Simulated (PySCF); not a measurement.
# GaH2F: NMR shifts at several levels of theory

How much do the NMR shifts of GaH2F (`[F][GaH2]`) depend on the level of theory, and what does each level cost?

Computed with PySCF 2.14.0, with density-fitted response routines of our own, on a single molecule in the gas phase. Atoms count from 0, in the outputs and in this text.

1 further run of the same task is left out (for a known fault of the program).

**1. The molecule as given**

4 atoms, charge 0, multiplicity 1; geometry from: GFN2-xTB. The atoms were then displaced at random by about 0.01 Å, so the start is not that level's minimum.

Bonds of the start (Å): F0–Ga1 1.73, Ga1–H2 1.53, Ga1–H3 1.54.

**2. Relaxing the molecule at PBE0-D3(BJ)/def2-SVP**

Job settings and geometry (Å):

```
{"job": {"xc": "PBE0", "basis": "def2-SVP", "d3": "d3bj", "grid": 1, "shake": 0.01, "kind": "geom"}, "charge": 0, "multiplicity": 1}
F     -1.102310    -1.206270     0.001190
Ga     0.065860     0.069170    -0.007810
H      1.517850    -0.406040    -0.009510
H     -0.443400     1.517770    -0.016880
```

On the command line:

```bash
$ OMP_NUM_THREADS=1 python probes_run.py task.json out
```

This one command runs all jobs of the session in turn.

Output:

```text
step   0  E = -2025.24020775  max force = 0.011448
step   1  E = -2025.24088706  max force = 0.011695
step   2  E = -2025.24147016  max force = 0.003019
step   3  E = -2025.24147680  max force = 0.000870
step   4  E = -2025.24148555  max force = 0.000449
step   5  E = -2025.24149038  max force = 0.000298
optimisation converged
```

Run time: 9.8 s. Hardware: 1 thread of Arm Neoverse N1, shared host; peak memory 0.27 GiB.

Along the way:

| step | energy from step 0 (eV) | largest force component (eV/Å) |
| --- | --- | --- |
| 0 | 0.0000 | 0.5887 |
| 1 | -0.0185 | 0.6014 |
| 2 | -0.0344 | 0.1552 |
| 3 | -0.0345 | 0.0447 |
| 4 | -0.0348 | 0.0231 |
| 5 | -0.0349 | 0.0153 |

Close pairs (by a distance rule), those that changed most:

| bond | before (Å) | after (Å) | change (Å) |
| --- | --- | --- | --- |
| Ga1–H2 | 1.528 | 1.560 | +0.032 |
| F0–Ga1 | 1.730 | 1.759 | +0.029 |
| Ga1–H3 | 1.536 | 1.560 | +0.024 |

The final coordinates are the input of the step that follows.

| at the end point | value |
| --- | --- |
| point group (found at 0.08 Å tolerance) | C2v |
| rotational constants (GHz, main isotopes) | 123.2, 10.512, 9.686 |
| dipole moment (D) | 2.13 |

**3. Nuclear shieldings: PBE0/pcSseg-2**

Job settings and geometry (Å):

```
{"job": {"kind": "nmr", "xc": "PBE0", "basis": "pcSseg-2", "pop": false}, "charge": 0, "multiplicity": 1}
F     -1.096682    -1.182701     0.006742
Ga     0.106649     0.099810    -0.001061
H      1.577750    -0.418169    -0.003710
H     -0.499823     1.536892    -0.003547
```

Method: GIAO PBE0/pcSseg-2 NMR shielding, non-relativistic, gas phase.

Output:

```text
coarse grid: 17664 points
cycle   1  E = -2025.5235788779  dE = -6.015e-01  |g| = 1.259e+00  |ddm| = 1.389e+00
cycle   2  E = -2025.1075648396  dE =  4.160e-01  |g| = 2.174e+00  |ddm| = 1.073e+00
cycle   3  E = -2025.6415206279  dE = -5.340e-01  |g| = 3.125e-01  |ddm| = 8.212e-01
cycle   4  E = -2025.6547699860  dE = -1.325e-02  |g| = 1.115e-01  |ddm| = 1.434e-01
cycle   5  E = -2025.6558227100  dE = -1.053e-03  |g| = 7.512e-03  |ddm| = 2.988e-02
cycle   6  E = -2025.6558292353  dE = -6.525e-06  |g| = 1.024e-03  |ddm| = 3.291e-03
final grid: 35640 points
cycle   7  E = -2025.6557064294  dE = -1.857e-07  |g| = 1.611e-03  |ddm| = 1.684e-03
cycle   8  E = -2025.6557057226  dE =  7.068e-07  |g| = 2.816e-03  |ddm| = 1.575e-03
cycle   9  E = -2025.6557067980  dE = -1.075e-06  |g| = 8.067e-05  |ddm| = 9.613e-04
cycle  10  E = -2025.6557067991  dE = -1.124e-09  |g| = 4.787e-06  |ddm| = 6.330e-05
cycle  11  E = -2025.6557067991  dE = -5.912e-12  |g| = 3.109e-06  |ddm| = 4.333e-06
converged SCF energy = -2025.6557067991

GIAO shielding tensors (ppm)
atom      isotropic    diamagn.    paramagn.     s11        s22        s33       span
  0 F      291.465     470.273    -178.808    104.473    297.675    472.248    367.775
  1 Ga    1371.968    2637.366   -1265.397   1153.507   1271.226   1691.172    537.665
  2 H       25.574      26.864      -1.290     20.019     20.241     36.461     16.442
  3 H       25.570      26.861      -1.291     20.013     20.245     36.453     16.440
```

It took 7.9 s on 1 thread of Arm Neoverse N1, shared host; peak memory 0.64 GiB.

Shifts follow as δ = σ(reference) − σ, with reference shieldings (ppm) from runs at the same level and on the same kind of geometry: 1H TMS 31.25, 19F CFCl3 175.8, 71Ga GaH4- 1718. The references are single molecules in the gas phase, so shifts against H2O, NH3, PH3, H3PO4 or CFCl3 are not on the usual liquid scales and can be off by tens of ppm. Shifts against hydride references such as AlH4− lie on their own scale. Atoms listed in one row are averaged.

| atoms | environment | σ (ppm) | δ (ppm) |
| --- | --- | --- | --- |
| H2, H3 | hydrogen on a Ga bonded to F | 25.57 | 5.67 |
| F0 | fluorine bonded to Ga | 291.5 | -115.7 |
| Ga1 | Ga bonded to F, 2 H | 1372 | 346 |

**4. NMR shieldings: mPW1PW91/pcSseg-2**

Job settings and geometry (Å):

```
{"job": {"kind": "nmr", "xc": "mPW1PW91", "basis": "pcSseg-2", "pop": false}, "charge": 0, "multiplicity": 1}
F     -1.096682    -1.182701     0.006742
Ga     0.106649     0.099810    -0.001061
H      1.577750    -0.418169    -0.003710
H     -0.499823     1.536892    -0.003547
```

Method: GIAO mPW1PW91/pcSseg-2 NMR shielding, non-relativistic, gas phase.

Output:

```text
coarse grid: 17664 points
cycle   1  E = -2026.0094475064  dE = -5.984e-01  |g| = 1.252e+00  |ddm| = 1.387e+00
cycle   2  E = -2025.5820353158  dE =  4.274e-01  |g| = 2.184e+00  |ddm| = 1.087e+00
cycle   3  E = -2026.1285123587  dE = -5.465e-01  |g| = 3.094e-01  |ddm| = 8.337e-01
cycle   4  E = -2026.1414248944  dE = -1.291e-02  |g| = 1.133e-01  |ddm| = 1.428e-01
cycle   5  E = -2026.1424936285  dE = -1.069e-03  |g| = 7.972e-03  |ddm| = 3.029e-02
cycle   6  E = -2026.1425012285  dE = -7.600e-06  |g| = 1.085e-03  |ddm| = 3.483e-03
final grid: 35640 points
cycle   7  E = -2026.1423738922  dE = -1.717e-07  |g| = 1.708e-03  |ddm| = 1.761e-03
cycle   8  E = -2026.1423730927  dE =  7.995e-07  |g| = 2.978e-03  |ddm| = 1.677e-03
cycle   9  E = -2026.1423743098  dE = -1.217e-06  |g| = 8.771e-05  |ddm| = 1.025e-03
cycle  10  E = -2026.1423743110  dE = -1.144e-09  |g| = 9.451e-06  |ddm| = 6.131e-05
cycle  11  E = -2026.1423743110  dE = -4.547e-12  |g| = 9.291e-06  |ddm| = 6.931e-06
converged SCF energy = -2026.1423743110

GIAO shielding tensors (ppm)
atom      isotropic    diamagn.    paramagn.     s11        s22        s33       span
  0 F      292.664     470.269    -177.605    106.447    300.818    470.727    364.280
  1 Ga    1370.711    2637.724   -1267.013   1153.286   1269.244   1689.603    536.317
  2 H       25.635      26.909      -1.274     20.084     20.306     36.513     16.429
  3 H       25.631      26.906      -1.276     20.078     20.309     36.506     16.427
```

It took 7.6 s on 1 thread of Arm Neoverse N1, shared host; peak memory 0.59 GiB.

Key values: δ F0 -115.5, Ga1 340, H2 5.66 ppm (means over like atoms).

**5. Nuclear shieldings: WP04/pcSseg-2**

Job settings and geometry (Å):

```
{"job": {"kind": "nmr", "xc": "WP04", "basis": "pcSseg-2", "pop": false}, "charge": 0, "multiplicity": 1}
F     -1.096682    -1.182701     0.006742
Ga     0.106649     0.099810    -0.001061
H      1.577750    -0.418169    -0.003710
H     -0.499823     1.536892    -0.003547
```

Level: GIAO WP04/pcSseg-2 NMR shielding, non-relativistic, gas phase.

Output:

```text
coarse grid: 17664 points
cycle   1  E = -2038.2676216839  dE = -5.384e-01  |g| = 1.045e+00  |ddm| = 1.400e+00
cycle   2  E = -2036.8825403493  dE =  1.385e+00  |g| = 2.922e+00  |ddm| = 1.567e+00
cycle   3  E = -2038.4164580159  dE = -1.534e+00  |g| = 1.290e-01  |ddm| = 1.340e+00
cycle   4  E = -2038.4206381473  dE = -4.180e-03  |g| = 8.220e-02  |ddm| = 1.470e-01
cycle   5  E = -2038.4214253717  dE = -7.872e-04  |g| = 3.390e-02  |ddm| = 3.589e-02
cycle   6  E = -2038.4215163792  dE = -9.101e-05  |g| = 5.156e-03  |ddm| = 9.861e-03
cycle   7  E = -2038.4215212385  dE = -4.859e-06  |g| = 1.294e-03  |ddm| = 3.902e-03
final grid: 35640 points
cycle   8  E = -2038.4213640802  dE = -3.267e-07  |g| = 2.179e-03  |ddm| = 2.083e-03
cycle   9  E = -2038.4213631061  dE =  9.740e-07  |g| = 3.730e-03  |ddm| = 2.024e-03
cycle  10  E = -2038.4213645859  dE = -1.480e-06  |g| = 2.806e-04  |ddm| = 1.214e-03
cycle  11  E = -2038.4213645947  dE = -8.803e-09  |g| = 6.559e-05  |ddm| = 1.187e-04
cycle  12  E = -2038.4213645953  dE = -6.526e-10  |g| = 3.721e-06  |ddm| = 3.767e-05
converged SCF energy = -2038.4213645953

GIAO shielding tensors (ppm)
atom      isotropic    diamagn.    paramagn.     s11        s22        s33       span
  0 F      305.966     474.139    -168.173    137.027    335.811    445.059    308.032
  1 Ga    1416.351    2643.332   -1226.981   1210.196   1303.569   1735.289    525.093
  2 H       26.622      27.754      -1.132     21.222     21.314     37.330     16.109
  3 H       26.618      27.752      -1.134     21.215     21.316     37.323     16.108
```

Wall time 7.9 s (1 thread of Arm Neoverse N1, shared host); peak memory 0.59 GiB.

In short: δ F0 -128.6, Ga1 250, H2 4.99 ppm (means over like atoms).

**6. Shielding tensors: B97-2/pcSseg-2**

Job settings and geometry (Å):

```
{"job": {"kind": "nmr", "xc": "B97-2", "basis": "pcSseg-2", "pop": false}, "charge": 0, "multiplicity": 1}
F     -1.096682    -1.182701     0.006742
Ga     0.106649     0.099810    -0.001061
H      1.577750    -0.418169    -0.003710
H     -0.499823     1.536892    -0.003547
```

Method: GIAO B97-2/pcSseg-2 NMR shielding, non-relativistic, gas phase.

Output:

```text
coarse grid: 17664 points
cycle   1  E = -2026.3540062057  dE = -5.993e-01  |g| = 1.139e+00  |ddm| = 1.386e+00
cycle   2  E = -2025.8687552908  dE =  4.853e-01  |g| = 2.150e+00  |ddm| = 1.111e+00
cycle   3  E = -2026.4616861533  dE = -5.929e-01  |g| = 3.016e-01  |ddm| = 8.786e-01
cycle   4  E = -2026.4738194904  dE = -1.213e-02  |g| = 1.286e-01  |ddm| = 1.482e-01
cycle   5  E = -2026.4751444216  dE = -1.325e-03  |g| = 1.020e-02  |ddm| = 3.371e-02
cycle   6  E = -2026.4751572180  dE = -1.280e-05  |g| = 1.603e-03  |ddm| = 4.453e-03
cycle   7  E = -2026.4751577363  dE = -5.183e-07  |g| = 4.768e-04  |ddm| = 1.350e-03
final grid: 35640 points
cycle   8  E = -2026.4750393652  dE = -3.485e-07  |g| = 6.977e-04  |ddm| = 1.087e-03
cycle   9  E = -2026.4750393151  dE =  5.015e-08  |g| = 1.089e-03  |ddm| = 5.397e-04
cycle  10  E = -2026.4750394066  dE = -9.148e-08  |g| = 4.114e-05  |ddm| = 2.993e-04
cycle  11  E = -2026.4750394067  dE = -1.492e-10  |g| = 3.277e-05  |ddm| = 3.279e-05
cycle  12  E = -2026.4750394068  dE = -1.278e-10  |g| = 5.760e-06  |ddm| = 1.276e-05
converged SCF energy = -2026.4750394068

GIAO shielding tensors (ppm)
atom      isotropic    diamagn.    paramagn.     s11        s22        s33       span
  0 F      293.920     470.720    -176.800    111.113    304.762    465.885    354.772
  1 Ga    1385.823    2638.484   -1252.661   1176.008   1281.419   1700.041    524.033
  2 H       25.761      27.045      -1.284     20.241     20.443     36.599     16.358
  3 H       25.757      27.043      -1.285     20.235     20.446     36.591     16.356
```

Run time: 8 s. Hardware: 1 thread of Arm Neoverse N1, shared host; peak memory 0.59 GiB.

Key values: δ F0 -116.5, Ga1 327, H2 5.60 ppm (means over like atoms).

(Continued in part 2 of 2.)
